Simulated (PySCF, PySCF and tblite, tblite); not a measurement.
# C₆H₈O₂: a path driven as ring inversion, and NMR exchange, part 2 of 2

PySCF and tblite. Atoms count from 0.

## 10. Shieldings, saddle of leg 1: CAM-B3LYP/pcSseg-1

The job: settings as JSON, then the geometry in Å.

```
{"job": {"kind": "nmr", "xc": "CAM-B3LYP", "basis": "pcSseg-1", "pop": false}, "charge": 0, "multiplicity": 1}
O      0.960358    -2.492596     0.138308
C      0.568465    -1.356757     0.221520
C     -0.805280    -1.001270     0.729341
C     -1.460913     0.002977    -0.217330
C     -0.695943     1.301099    -0.185131
O     -1.230662     2.372213    -0.053682
C      0.803546     1.186016    -0.351335
C      1.452807    -0.190997    -0.164158
H     -1.403910    -1.909137     0.816575
H     -0.705108    -0.558823     1.724092
H     -1.443964    -0.387472    -1.238298
H     -2.498901     0.188070     0.062743
H      1.002874     1.547074    -1.365071
H      1.255771     1.921367     0.317781
H      2.204986    -0.133477     0.628680
H      1.995874    -0.488286    -1.064036
```

Output:

```text
coarse grid: 13648 points
cycle   1  E = -383.3200845945  dE =  1.622e+00  |g| = 1.167e+00  |ddm| = 3.623e+00
cycle   2  E = -382.7788032265  dE =  5.413e-01  |g| = 2.125e+00  |ddm| = 3.073e+00
cycle   3  E = -383.5875555862  dE = -8.088e-01  |g| = 1.131e-01  |ddm| = 2.152e+00
cycle   4  E = -383.5899640801  dE = -2.408e-03  |g| = 6.224e-02  |ddm| = 1.314e-01
cycle   5  E = -383.5908761457  dE = -9.121e-04  |g| = 1.008e-02  |ddm| = 6.135e-02
cycle   6  E = -383.5909005805  dE = -2.443e-05  |g| = 3.447e-03  |ddm| = 1.475e-02
cycle   7  E = -383.5909035906  dE = -3.010e-06  |g| = 1.128e-03  |ddm| = 7.425e-03
final grid: 132640 points
cycle   8  E = -383.6797760713  dE = -3.189e-05  |g| = 4.956e-03  |ddm| = 1.622e-02
cycle   9  E = -383.6797705676  dE =  5.504e-06  |g| = 7.506e-03  |ddm| = 8.526e-03
cycle  10  E = -383.6797812793  dE = -1.071e-05  |g| = 8.803e-04  |ddm| = 5.747e-03
cycle  11  E = -383.6797814149  dE = -1.356e-07  |g| = 1.515e-04  |ddm| = 7.283e-04
cycle  12  E = -383.6797814204  dE = -5.545e-09  |g| = 3.301e-05  |ddm| = 1.842e-04
cycle  13  E = -383.6797814207  dE = -2.817e-10  |g| = 1.010e-05  |ddm| = 4.530e-05
converged SCF energy = -383.6797814207

GIAO shielding tensors (ppm)
atom      isotropic    diamagn.    paramagn.     s11        s22        s33       span
  0 O     -347.308     397.920    -745.228   -948.614   -428.695    335.385   1283.999
  1 C      -30.741     247.977    -278.717   -117.160    -76.005    100.943    218.103
  2 C      142.863     250.955    -108.093    125.295    130.427    172.866     47.571
  3 C      142.960     250.994    -108.034    125.415    130.467    172.997     47.581
  4 C      -30.719     247.987    -278.707   -117.190    -76.079    101.112    218.302
  5 O     -347.086     397.913    -744.999   -947.944   -428.197    334.884   1282.828
  6 C      148.133     250.221    -102.088    132.141    136.716    175.544     43.403
  7 C      148.168     250.192    -102.024    132.131    136.828    175.545     43.414
  8 H       29.168      29.798      -0.630     25.138     28.447     33.919      8.781
  9 H       29.270      30.592      -1.321     27.076     27.774     32.960      5.884
 10 H       29.265      30.617      -1.352     27.080     27.777     32.937      5.858
 11 H       29.177      29.805      -0.628     25.163     28.434     33.934      8.771
 12 H       29.111      29.369      -0.257     24.787     28.856     33.691      8.904
 13 H       28.961      29.946      -0.985     24.581     28.932     33.369      8.788
 14 H       29.107      29.369      -0.263     24.741     28.879     33.700      8.960
 15 H       28.953      29.935      -0.982     24.587     28.926     33.347      8.760
```

Run time: 38 s. Hardware: 1 thread of Intel Xeon Platinum 8259CL at 2.50GHz, shared host; peak memory 0.89 GiB.

Key values: HOMO -8.83 eV, LUMO 0.25 eV; dipole 0.56 D.

## 11. Single-point energy, minimum 1: CAM-B3LYP/pcSseg-1

The job: settings as JSON, then the geometry in Å.

```
{"job": {"kind": "sp", "xc": "CAM-B3LYP", "basis": "pcSseg-1", "pop": false}, "charge": 0, "multiplicity": 1}
O      0.996253    -2.390439    -0.310209
C      0.606263    -1.320662     0.076851
C     -0.789845    -1.089899     0.610733
C     -1.474601     0.082086    -0.100791
C     -0.609915     1.322694    -0.079730
O     -1.000172     2.392872     0.305926
C      0.786052     1.091590    -0.613689
C      1.471176    -0.080150     0.097901
H     -1.379374    -2.000771     0.495236
H     -0.708243    -0.867043     1.677779
H     -1.652840    -0.184180    -1.145935
H     -2.436422     0.300326     0.365934
H      0.703609     0.867779    -1.680520
H      1.375661     2.002558    -0.499172
H      1.650277     0.186359     1.142850
H      2.432548    -0.298473    -0.369837
```

Output:

```text
coarse grid: 13648 points
cycle   1  E = -383.3302054036  dE =  1.611e+00  |g| = 1.155e+00  |ddm| = 3.603e+00
cycle   2  E = -382.8092877611  dE =  5.209e-01  |g| = 2.092e+00  |ddm| = 2.803e+00
cycle   3  E = -383.5920479113  dE = -7.828e-01  |g| = 1.089e-01  |ddm| = 1.948e+00
cycle   4  E = -383.5942307600  dE = -2.183e-03  |g| = 6.204e-02  |ddm| = 1.273e-01
cycle   5  E = -383.5951259742  dE = -8.952e-04  |g| = 1.003e-02  |ddm| = 5.710e-02
cycle   6  E = -383.5951497839  dE = -2.381e-05  |g| = 3.303e-03  |ddm| = 1.407e-02
cycle   7  E = -383.5951524677  dE = -2.684e-06  |g| = 1.097e-03  |ddm| = 6.891e-03
final grid: 132640 points
cycle   8  E = -383.6836137508  dE = -3.167e-05  |g| = 4.966e-03  |ddm| = 1.588e-02
cycle   9  E = -383.6836078472  dE =  5.904e-06  |g| = 7.662e-03  |ddm| = 8.087e-03
cycle  10  E = -383.6836189283  dE = -1.108e-05  |g| = 8.127e-04  |ddm| = 5.382e-03
cycle  11  E = -383.6836190460  dE = -1.176e-07  |g| = 1.583e-04  |ddm| = 6.814e-04
cycle  12  E = -383.6836190519  dE = -5.942e-09  |g| = 3.278e-05  |ddm| = 1.911e-04
cycle  13  E = -383.6836190522  dE = -2.833e-10  |g| = 9.921e-06  |ddm| = 4.531e-05
converged SCF energy = -383.6836190522
```

Wall time 19 s (1 thread of Intel Xeon Platinum 8259CL at 2.50GHz, shared host); peak memory 0.67 GiB.

In short: HOMO -8.88 eV, LUMO 0.21 eV; dipole 0.00 D.

Single-point energy, saddle of leg 2: CAM-B3LYP/pcSseg-1:

The job: settings as JSON, then the geometry in Å.

```
{"job": {"kind": "sp", "xc": "CAM-B3LYP", "basis": "pcSseg-1", "pop": false}, "charge": 0, "multiplicity": 1}
O      1.242518    -2.366863     0.060275
C      0.702243    -1.297844     0.186220
C     -0.798380    -1.190175     0.347782
C     -1.454027     0.184194     0.163482
C     -0.573840     1.355181    -0.215503
O     -0.968058     2.489460    -0.122968
C      0.799456     1.005942    -0.728802
C      1.461373     0.003783     0.215719
H     -1.244504    -1.925253    -0.325751
H     -0.999734    -1.556248     1.359290
H     -2.203126     0.125791    -0.632214
H     -2.001479     0.475530     1.062610
H      0.698102     0.563556    -1.723413
H      1.394376     1.916146    -0.816888
H      1.445595     0.393847     1.236907
H      2.499484    -0.177047    -0.066744
```

Output:

```text
coarse grid: 13648 points
cycle   1  E = -383.3201245290  dE =  1.622e+00  |g| = 1.167e+00  |ddm| = 3.623e+00
cycle   2  E = -382.7788482082  dE =  5.413e-01  |g| = 2.125e+00  |ddm| = 3.072e+00
cycle   3  E = -383.5875978161  dE = -8.087e-01  |g| = 1.131e-01  |ddm| = 2.152e+00
cycle   4  E = -383.5900064773  dE = -2.409e-03  |g| = 6.224e-02  |ddm| = 1.314e-01
cycle   5  E = -383.5909185462  dE = -9.121e-04  |g| = 1.008e-02  |ddm| = 6.135e-02
cycle   6  E = -383.5909429822  dE = -2.444e-05  |g| = 3.446e-03  |ddm| = 1.475e-02
cycle   7  E = -383.5909459923  dE = -3.010e-06  |g| = 1.126e-03  |ddm| = 7.426e-03
final grid: 132640 points
cycle   8  E = -383.6797743489  dE = -3.199e-05  |g| = 4.947e-03  |ddm| = 1.627e-02
cycle   9  E = -383.6797688992  dE =  5.450e-06  |g| = 7.480e-03  |ddm| = 8.510e-03
cycle  10  E = -383.6797795409  dE = -1.064e-05  |g| = 8.841e-04  |ddm| = 5.730e-03
cycle  11  E = -383.6797796775  dE = -1.366e-07  |g| = 1.517e-04  |ddm| = 7.312e-04
cycle  12  E = -383.6797796830  dE = -5.565e-09  |g| = 3.377e-05  |ddm| = 1.857e-04
cycle  13  E = -383.6797796833  dE = -2.931e-10  |g| = 1.164e-05  |ddm| = 4.602e-05
converged SCF energy = -383.6797796833
```

It took 17 s on 1 thread of Intel Xeon Platinum 8259CL at 2.50GHz, shared host; peak memory 0.7 GiB.

In short: HOMO -8.83 eV, LUMO 0.25 eV; dipole 0.56 D.

## 12. The path in numbers

The job: settings as JSON, then the geometry in Å.

```
{"job": {"smiles": "O=C1CCC(=O)CC1", "charge": 0, "mult": 1, "motion": "ring", "what": "6-membered ring", "atoms": [1, 2, 3, 4, 6, 7], "ring": [1, 2, 3, 4, 6, 7], "study": "path", "level": {"kind": "nmr", "xc": "CAM-B3LYP", "basis": "pcSseg-1"}, "fields": [100, 250, 270], "first": 4, "seed": 52, "kind": "path"}, "charge": 0, "multiplicity": 1}
O      1.186562    -2.329474     0.702823
C      0.659169    -1.293805     0.390075
C     -0.770325    -0.957180     0.748279
C     -1.417883    -0.005672    -0.251435
C     -0.660122     1.294672    -0.392267
O     -1.187723     2.330009    -0.705737
C      0.819236     1.178804    -0.104072
C      1.367137    -0.213697    -0.395615
H     -1.342646    -1.882292     0.837090
H     -0.751032    -0.495066     1.740129
H     -1.443257    -0.469969    -1.242113
H     -2.450609     0.212267     0.026473
H      1.353993     1.938918    -0.676321
H      0.958236     1.417024     0.955015
H      2.437354    -0.265560    -0.187824
H      1.234312    -0.450035    -1.455912
```

Output:

```text
stationary points (kcal/mol above the start)
  n  kind          group   xTB      DFT    lowest mode
  0  minimum      D2       0.00     0.00      34.8
  1  saddle       C2       3.86     3.14    -150.1
  2  intermediate C2h      1.39     0.65      57.5
  3  saddle       C2       3.86     3.14    -150.2
  4  minimum      D2       0.00     0.00      34.8

GFN2-xTB energies: T/K, barrier G, reaction G (kcal/mol), k forward, k back (1/s)
 150.00     3.67    -0.00   1.41e+07    1.4e+07
 200.00     3.67    -0.00   4.08e+08   4.05e+08
 250.00     3.69    -0.00   3.11e+09   3.09e+09
 298.15     3.72    -0.00   1.16e+10   1.15e+10
 350.00     3.78    -0.00    3.2e+10   3.19e+10
 400.00     3.84    -0.00   6.64e+10   6.62e+10
 500.00     4.01    -0.00   1.85e+11   1.84e+11

CAM-B3LYP/pcSseg-1 + D3(BJ) energies: T/K, barrier G, reaction G (kcal/mol), k forward, k back (1/s)
 150.00     2.95    -0.00   1.59e+08   1.57e+08
 200.00     2.95    -0.00   2.51e+09   2.49e+09
 250.00     2.97    -0.00   1.33e+10   1.32e+10
 298.15     3.00    -0.00   3.93e+10   3.91e+10
 350.00     3.06    -0.00   9.04e+10      9e+10
 400.00     3.12    -0.00   1.65e+11   1.64e+11
 500.00     3.29    -0.00   3.82e+11   3.81e+11
```

Barriers by level (kcal/mol; entropies in cal/(mol K)). Zero-point and thermal terms come from xTB in every row. ΔG‡ leaves symmetry out; the rate counts equivalent paths (a factor of 2) and all 2 saddles; effective ΔG‡, where given, is the barrier that would give that rate by Eyring's equation alone:

| level | ΔE‡ | with zero-point | ΔH‡ | ΔS‡ | ΔG‡ (298 K) | ΔE of reaction | k at 298 K (1/s) | effective ΔG‡ |
| --- | --- | --- | --- | --- | --- | --- | --- | --- |
| GFN2-xTB | 3.86 | 3.75 | 3.44 | -1.0 | 3.72 | 0.00 | 1.2e+10 | 3.72 |
| CAM-B3LYP/pcSseg-1 + D3(BJ) | 3.14 | 3.03 | 2.71 | -1.0 | 3.00 | 0.00 | 3.9e+10 | 3.00 |

Sites that the driver pairs across this motion, and where their lines would merge (no couplings; faster rotations, inversion at nitrogen or exchange between molecules can average them sooner):

```
nucleus                              sites: shielding (ppm)  proton frequency (MHz)  spread (Hz)  coalescence (K)  lines at 298 K
     ¹H  H8, H11, H12, H14: 29.22; H9, H10, H13, H15: 29.28                     100            6               59               1
     ¹H  H8, H11, H12, H14: 29.22; H9, H10, H13, H15: 29.28                     250           14               62               1
     ¹H  H8, H11, H12, H14: 29.22; H9, H10, H13, H15: 29.28                     270           15               62               1
```

## 13. Outcome

This closing draws on all 2 parts.

| quantity | value |
| --- | --- |
| barrier (CAM-B3LYP/pcSseg-1 + D3(BJ)) | ΔE‡ 3.1, ΔG‡(298 K) 3.0 kcal/mol |
| barrier (GFN2-xTB) | ΔE‡ 3.9 kcal/mol |
| rate at 298 K | 3.9e+10 s⁻¹ |
| end of the path | the start, renumbered or mirrored |
| coalescence of ¹H H8 | 62 K at 270 MHz |

What this shows: The barrier is 3.1 kcal/mol at the DFT level (xTB: 3.9); with thermal terms and the count of paths the DFT value gives a rate of 3.9e+10 s⁻¹ at 298 K. An error of 1.4 kcal/mol changes that rate tenfold. The ¹H lines of H8 and its partners, 15 Hz apart at 270 MHz, merge at 62 K, so by this path alone the exchange at 298 K is fast for them; other paths were not followed.
